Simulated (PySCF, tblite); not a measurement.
**C5H9Ge2N: geometry, infrared bands and NMR shifts**

Aim: predict the infrared bands and NMR shifts of C5H9Ge2N (`C#C[C@@]([GeH3])(C#N)[GeH2][CH3]`).

Programs: tblite 0.8.0 and PySCF 2.14.0, with density-fitted response routines of our own. Each step states its level of theory. These are calculated values for one molecule in the gas phase, unless marked as measured. Atoms are numbered from 0 throughout.

## (1) The starting structure

17 atoms, charge 0, multiplicity 1; geometry from: force field or distance geometry start.

Bonds of the start (Å): C0–C1 1.21, C1–C2 1.45, C2–Ge3 1.95, C2–C4 1.47, C4–N5 1.16, C2–Ge6 1.92, Ge6–C7 1.96, C0–H8 1.07, Ge3–H9 1.55, Ge3–H10 1.55, Ge3–H11 1.54, Ge6–H12 1.56, Ge6–H13 1.53, C7–H14 1.11, C7–H15 1.11, C7–H16 1.11.

## (2) Relaxing the molecule with GFN2-xTB

What the job is given:

```
{"job": {"kind": "relax", "xc": "GFN2-xTB", "basis": "xTB"}, "charge": 0, "multiplicity": 1}
C     -0.284100     2.308000     1.750800
C     -0.434900     1.399500     0.967800
C     -0.574900     0.298100     0.029400
Ge    -2.370900    -0.459300     0.079200
C     -0.275200     0.764200    -1.337500
N     -0.039800     1.113200    -2.422200
Ge     0.678500    -1.103800     0.423700
C      2.539700    -0.486400     0.414000
H     -0.161900     3.128800     2.423400
H     -3.029900    -0.326000     1.471000
H     -3.200200     0.324600    -0.975900
H     -2.348900    -1.942500    -0.339700
H      0.576700    -2.106100    -0.768800
H      0.342200    -1.902300     1.690300
H      2.572900     0.348000    -0.323400
H      2.754300    -0.047100     1.408900
H      3.249400    -1.298900     0.148500
```

Run with:

```sh
> OMP_NUM_THREADS=1 python probes_run.py task.json out
```

The driver reads the jobs from task.json and runs them one after another.

Log:

```text
step      E/eV     max force
  0    -596.28861    2.367
  1    -596.41322    5.029
  2    -596.52139    2.268
  3    -596.57139    0.604
  4    -596.57607    1.609
  5    -596.59778    0.694
  6    -596.61113    0.429
  7    -596.61855    0.326
  8    -596.62376    0.204
  9    -596.62840    0.267
 10    -596.63225    0.203
 11    -596.63562    0.166
 12    -596.63818    0.111
 13    -596.63983    0.109
 14    -596.64080    0.092
 15    -596.64161    0.082
 16    -596.64254    0.080
 17    -596.64348    0.098
 18    -596.64419    0.077
 19    -596.64472    0.053
 20    -596.64532    0.074
 21    -596.64620    0.097
 22    -596.64727    0.086
 23    -596.64830    0.082
 24    -596.64920    0.081
 25    -596.65010    0.084
 26    -596.65118    0.092
 27    -596.65229    0.091
 28    -596.65310    0.082
 29    -596.65368    0.061
 30    -596.65434    0.080
 31    -596.65528    0.116
 32    -596.65635    0.114
 33    -596.65724    0.066
 34    -596.65791    0.064
 35    -596.65859    0.069
 36    -596.65958    0.109
 37    -596.66093    0.118
 38    -596.66252    0.108
 39    -596.66432    0.127
 40    -596.66639    0.133
 41    -596.66838    0.122
 42    -596.66976    0.084
 43    -596.67048    0.062
 44    -596.67074    0.096
 45    -596.67158    0.076
 46    -596.67262    0.065
 47    -596.67452    0.085
 48    -596.67627    0.081
 49    -596.67716    0.081
 50    -596.67805    0.076
 51    -596.67921    0.079
 52    -596.68016    0.071
 53    -596.68109    0.071
 54    -596.68190    0.070
 55    -596.68270    0.070
 56    -596.68341    0.065
 57    -596.68403    0.077
 58    -596.68461    0.076
 59    -596.68527    0.080
 60    -596.68610    0.057
 61    -596.68693    0.060
 62    -596.68718    0.042
 63    -596.68746    0.037
 64    -596.68772    0.048
 65    -596.68820    0.084
 66    -596.68885    0.100
 67    -596.68958    0.081
 68    -596.69010    0.044
 69    -596.69039    0.045
 70    -596.69059    0.050
 71    -596.69080    0.049
 72    -596.69106    0.030
 73    -596.69123    0.029
 74    -596.69135    0.029
 75    -596.69154    0.038
 76    -596.69183    0.041
 77    -596.69219    0.040
 78    -596.69248    0.038
 79    -596.69263    0.028
 80    -596.69272    0.026
 81    -596.69281    0.025
 82    -596.69295    0.026
 83    -596.69308    0.029
 84    -596.69318    0.025
 85    -596.69324    0.019
 86    -596.69329    0.018
 87    -596.69335    0.017
 88    -596.69343    0.017
 89    -596.69351    0.019
 90    -596.69357    0.023
 91    -596.69364    0.024
 92    -596.69373    0.020
 93    -596.69385    0.025
 94    -596.69400    0.036
 95    -596.69414    0.031
 96    -596.69421    0.015
 97    -596.69424    0.011
 98    -596.69425    0.010
```

The steps of the relaxation: (not every step is listed)

| step | energy from step 0 (eV) | largest force (eV/Å) |
| --- | --- | --- |
| 0 | 0.0000 | 2.3666 |
| 1 | -0.1246 | 5.0289 |
| 2 | -0.2328 | 2.2679 |
| 3 | -0.2828 | 0.6040 |
| 4 | -0.2875 | 1.6094 |
| 5 | -0.3092 | 0.6940 |
| 6 | -0.3225 | 0.4286 |
| 7 | -0.3299 | 0.3255 |
| 8 | -0.3351 | 0.2042 |
| 16 | -0.3539 | 0.0799 |
| 24 | -0.3606 | 0.0813 |
| 32 | -0.3677 | 0.1137 |
| 40 | -0.3778 | 0.1335 |
| 48 | -0.3877 | 0.0815 |
| 56 | -0.3948 | 0.0650 |
| 64 | -0.3991 | 0.0480 |
| 72 | -0.4025 | 0.0299 |
| 80 | -0.4041 | 0.0265 |
| 88 | -0.4048 | 0.0172 |
| 93 | -0.4052 | 0.0253 |
| 94 | -0.4054 | 0.0360 |
| 95 | -0.4055 | 0.0307 |
| 96 | -0.4056 | 0.0150 |
| 97 | -0.4056 | 0.0110 |
| 98 | -0.4056 | 0.0100 |

Distances of close pairs at the start and the end, largest changes first:

| bond | before (Å) | after (Å) | change (Å) |
| --- | --- | --- | --- |
| C2–Ge6 | 1.921 | 2.019 | +0.097 |
| Ge3–H10 | 1.554 | 1.496 | -0.058 |
| Ge6–H12 | 1.561 | 1.509 | -0.052 |
| C2–C4 | 1.475 | 1.427 | -0.048 |
| Ge3–H9 | 1.546 | 1.497 | -0.048 |
| C2–Ge3 | 1.950 | 1.997 | +0.048 |
| Ge3–H11 | 1.541 | 1.497 | -0.045 |
| C7–H14 | 1.114 | 1.088 | -0.026 |

The final coordinates are the input of the step that follows.

## (3) Vibrational analysis with GFN2-xTB

What the job is given:

```
{"job": {"kind": "ir", "xc": "GFN2-xTB", "basis": "xTB"}, "charge": 0, "multiplicity": 1}
C     -0.286080     2.239052     1.709035
C     -0.429888     1.343504     0.924695
C     -0.575156     0.257827    -0.011889
Ge    -2.455733    -0.414798     0.013060
C     -0.281544     0.699669    -1.336091
N     -0.031916     1.023044    -2.407138
Ge     0.756108    -1.193274     0.431708
C      2.560354    -0.416472     0.412550
H     -0.169783     3.030216     2.387892
H     -2.780292    -0.885103     1.396988
H     -3.385372     0.697085    -0.359677
H     -2.610786    -1.546258    -0.954409
H      0.585559    -2.304261    -0.574622
H      0.375854    -1.740964     1.786544
H      2.795130    -0.040826    -0.580892
H      2.614867     0.414366     1.112716
H      3.311679    -1.150777     0.689083
```

Log:

```text
mode    cm-1     km/mol
  1      40.6      0.88
  2      73.2      1.30
  3      81.1      1.52
  4      95.2      2.96
  5     107.6      1.36
  6     111.3      0.19
  7     115.7      1.27
  8     136.3      1.09
  9     143.0      0.86
 10     311.7      5.51
 11     327.7      6.04
 12     343.4      1.02
 13     394.6     14.89
 14     430.0     20.69
 15     493.6     43.57
 16     508.1     50.14
 17     533.5     13.74
 18     588.5     10.12
 19     591.3     30.65
 20     608.2     33.34
 21     637.1    141.59
 22     650.4     66.68
 23     728.1    150.87
 24     750.8    432.92
 25     800.7    226.53
 26     820.1     43.56
 27     828.5    117.99
 28     831.6    135.85
 29     840.0    136.90
 30     966.9     41.81
 31    1123.3     53.12
 32    1323.0      8.46
 33    1444.8      0.62
 34    1447.4      1.07
 35    1909.4    221.65
 36    1966.0    115.30
 37    1977.3    372.21
 38    2063.8    475.65
 39    2066.3    453.94
 40    2258.6     35.67
 41    2364.3    320.39
 42    3006.7     13.85
 43    3009.1     12.36
 44    3022.2     17.47
 45    3393.9      9.88
```

Which atoms move in the most intense modes:

| cm⁻¹ | km/mol | atoms |
| --- | --- | --- |
| 728 | 150.9 | C2 64 %, H8 11 % |
| 751 | 432.9 | H11 31 %, H9 30 %, H10 27 % |
| 801 | 226.5 | H16 32 %, C7 12 %, H12 12 %, H13 12 % |
| 1909 | 221.7 | H13 56 %, H12 43 % |
| 1977 | 372.2 | H12 55 %, H13 43 % |
| 2064 | 475.6 | H9 62 %, H11 24 %, H10 11 % |
| 2066 | 453.9 | H10 58 %, H11 40 % |
| 2364 | 320.4 | C4 60 %, N5 39 % |

## (4) Nuclear shieldings: PBE0/pcSseg-1

Settings changed since step 3:

```diff
@@ -1,2 +1,2 @@
-{"job": {"kind": "ir", "xc": "GFN2-xTB", "basis": "xTB"}, "charge": 0, "multiplicity": 1}
+{"job": {"kind": "nmr", "xc": "PBE0", "basis": "pcSseg-1"}, "charge": 0, "multiplicity": 1}
 C     -0.286080     2.239052     1.709035
```

Method: GIAO PBE0/pcSseg-1 NMR shielding, non-relativistic, gas phase.

Log:

```text
coarse grid: 68104 points
cycle   1  E = -4403.1516643793  dE = -3.948e-01  |g| = 1.318e+00  |ddm| = 4.185e+00
cycle   2  E = -4402.9031194059  dE =  2.485e-01  |g| = 1.642e+00  |ddm| = 1.993e+00
cycle   3  E = -4403.2343461398  dE = -3.312e-01  |g| = 5.877e-01  |ddm| = 1.611e+00
cycle   4  E = -4403.3088393071  dE = -7.449e-02  |g| = 1.211e-01  |ddm| = 4.815e-01
cycle   5  E = -4403.3111490160  dE = -2.310e-03  |g| = 3.670e-02  |ddm| = 1.052e-01
cycle   6  E = -4403.3114260145  dE = -2.770e-04  |g| = 1.343e-02  |ddm| = 3.539e-02
cycle   7  E = -4403.3114684835  dE = -4.247e-05  |g| = 2.575e-03  |ddm| = 1.256e-02
cycle   8  E = -4403.3114700802  dE = -1.597e-06  |g| = 7.115e-04  |ddm| = 2.831e-03
final grid: 141456 points
cycle   9  E = -4403.3114464081  dE =  6.797e-09  |g| = 9.595e-04  |ddm| = 4.065e-03
cycle  10  E = -4403.3114460611  dE =  3.470e-07  |g| = 1.575e-03  |ddm| = 1.950e-03
cycle  11  E = -4403.3114465795  dE = -5.184e-07  |g| = 4.158e-04  |ddm| = 1.363e-03
cycle  12  E = -4403.3114466175  dE = -3.803e-08  |g| = 2.582e-05  |ddm| = 3.077e-04
cycle  13  E = -4403.3114466176  dE = -1.182e-10  |g| = 1.430e-05  |ddm| = 3.593e-05
converged SCF energy = -4403.3114466176

GIAO shielding tensors (ppm)
atom      isotropic    diamagn.    paramagn.     s11        s22        s33       span
  0 C      108.434     258.915    -150.481     38.242     42.904    244.156    205.914
  1 C      104.060     258.463    -154.403      2.916     11.454    297.811    294.895
  2 C      189.455     246.556     -57.101    180.035    183.283    205.046     25.011
  3 Ge    1510.870    2753.856   -1242.986   1422.575   1444.617   1665.418    242.843
  4 C       63.681     259.505    -195.823    -55.585    -49.712    296.341    351.926
  5 N      -28.793     340.856    -369.648   -188.102   -175.880    277.604    465.707
  6 Ge    1424.942    2754.934   -1329.993   1311.396   1428.954   1534.475    223.079
  7 C      194.567     250.295     -55.727    186.191    196.504    201.007     14.817
  8 H       29.903      34.556      -4.653     24.274     24.843     40.593     16.320
  9 H       27.727      28.376      -0.649     20.780     23.604     38.797     18.016
 10 H       27.391      27.777      -0.386     20.502     22.695     38.976     18.474
 11 H       27.583      28.454      -0.870     20.429     23.425     38.897     18.468
 12 H       27.228      29.732      -2.505     20.075     23.239     38.368     18.293
 13 H       27.353      29.569      -2.217     20.214     23.514     38.330     18.116
 14 H       30.674      30.217       0.457     24.942     28.614     38.467     13.525
 15 H       30.643      30.151       0.492     24.498     29.325     38.107     13.609
 16 H       31.307      27.629       3.679     25.638     27.364     40.919     15.281
```

Run time: 1.7 min. Hardware: 1 thread of Arm Neoverse N1, shared host; peak memory 1 GiB.

Shifts follow as δ = σ(reference) − σ, with reference shieldings (ppm) from runs at the same level and on the same kind of geometry: 1H TMS 31.72, 13C TMS 186.9, 15N NH3 267.7, 73Ge GeMe4 1331. The references are single molecules in the gas phase, so shifts against H2O, NH3, PH3, H3PO4 or CFCl3 are not on the usual liquid scales and can be off by tens of ppm. Atoms listed in one row are averaged.

| atoms | environment | σ (ppm) | δ (ppm) |
| --- | --- | --- | --- |
| C4 | nitrile carbon | 63.7 | 123.2 |
| C1 | alkyne carbon | 104.1 | 82.9 |
| C0 | terminal alkyne carbon | 108.4 | 78.5 |
| C2 | fully substituted sp3 carbon bonded to 2 Ge, α to a nitrile | 189.5 | -2.5 |
| C7 | methyl carbon bonded to Ge | 194.6 | -7.6 |
| H12 | hydrogen on a germanium bonded to 2 C | 27.23 | 4.49 |
| H13 | hydrogen on a germanium bonded to 2 C | 27.35 | 4.36 |
| H9, H10, H11 | hydrogen on a germanium bonded to C | 27.57 | 4.15 |
| H8 | hydrogen on a terminal alkyne carbon | 29.90 | 1.81 |
| H14, H15, H16 | hydrogen on a methyl carbon bonded to Ge | 30.88 | 0.84 |
| Ge6 | germanium bonded to 2 C, 2 H | 1425 | -94 |
| Ge3 | germanium bonded to C, 3 H | 1511 | -180 |
| N5 | nitrile nitrogen | -28.8 | 296.5 |

Charges from the same density, by scheme (e):

| atoms | Mulliken | IAO | Hirshfeld | ESP fit |
| --- | --- | --- | --- | --- |
| C0 | -0.40 | -0.24 | -0.10 | -0.43 |
| C1 | 0.58 | -0.03 | -0.05 | 0.13 |
| C2 | -1.17 | -0.45 | -0.11 | -0.47 |
| Ge3 | 0.39 | 0.53 | 0.33 | 0.22 |
| C4 | 0.28 | 0.14 | 0.06 | 0.54 |
| N5 | -0.25 | -0.26 | -0.23 | -0.52 |
| Ge6 | 0.51 | 0.68 | 0.36 | 0.57 |
| C7 | -0.53 | -0.67 | -0.20 | -0.63 |

Mayer bond orders: C0–C1 2.46, C1–C2 0.79, C2–Ge3 0.76, C2–C4 0.96, C4–N5 3.04, C2–Ge6 0.73, Ge6–C7 1.03.

## (5) Results

```
                                                              quantity                              value
                             strongest single infrared mode (GFN2-xTB)              2064 cm⁻¹, 476 km/mol
                                          zero-point energy (GFN2-xTB)                      66.1 kcal/mol
                                13C shifts against TMS (PBE0/pcSseg-1)  123.2, 82.9, 78.5, -2.5, -7.6 ppm
1H shifts against TMS (PBE0/pcSseg-1, means over atoms taken as alike)   4.49, 4.36, 4.15, 1.81, 0.84 ppm
                             73Ge shifts against GeMe4 (PBE0/pcSseg-1)                      -94, -180 ppm
                                15N shifts against NH3 (PBE0/pcSseg-1)                          296.5 ppm
```

**Reading.** Over 98 steps the energy fell by 0.406 eV; of the close pairs, C2–Ge6 changed most, 1.921 to 2.019 Å. No mode is imaginary among the 45: a minimum at this level. GFN2-xTB is a fitted tight-binding method: band positions and strengths are rough. Its intensities can rank the bands wrongly. The most deshielded carbon is C4 (nitrile carbon), at 123.2 ppm: C≡N carbons fall here, among the sp2 signals but without a proton. At PBE0/pcSseg-1: The largest span, 466 ppm, is at N5, where the paramagnetic term is -370 ppm. Spin-orbit coupling is left out, which matters for shieldings and couplings at and beside the heavy atoms.
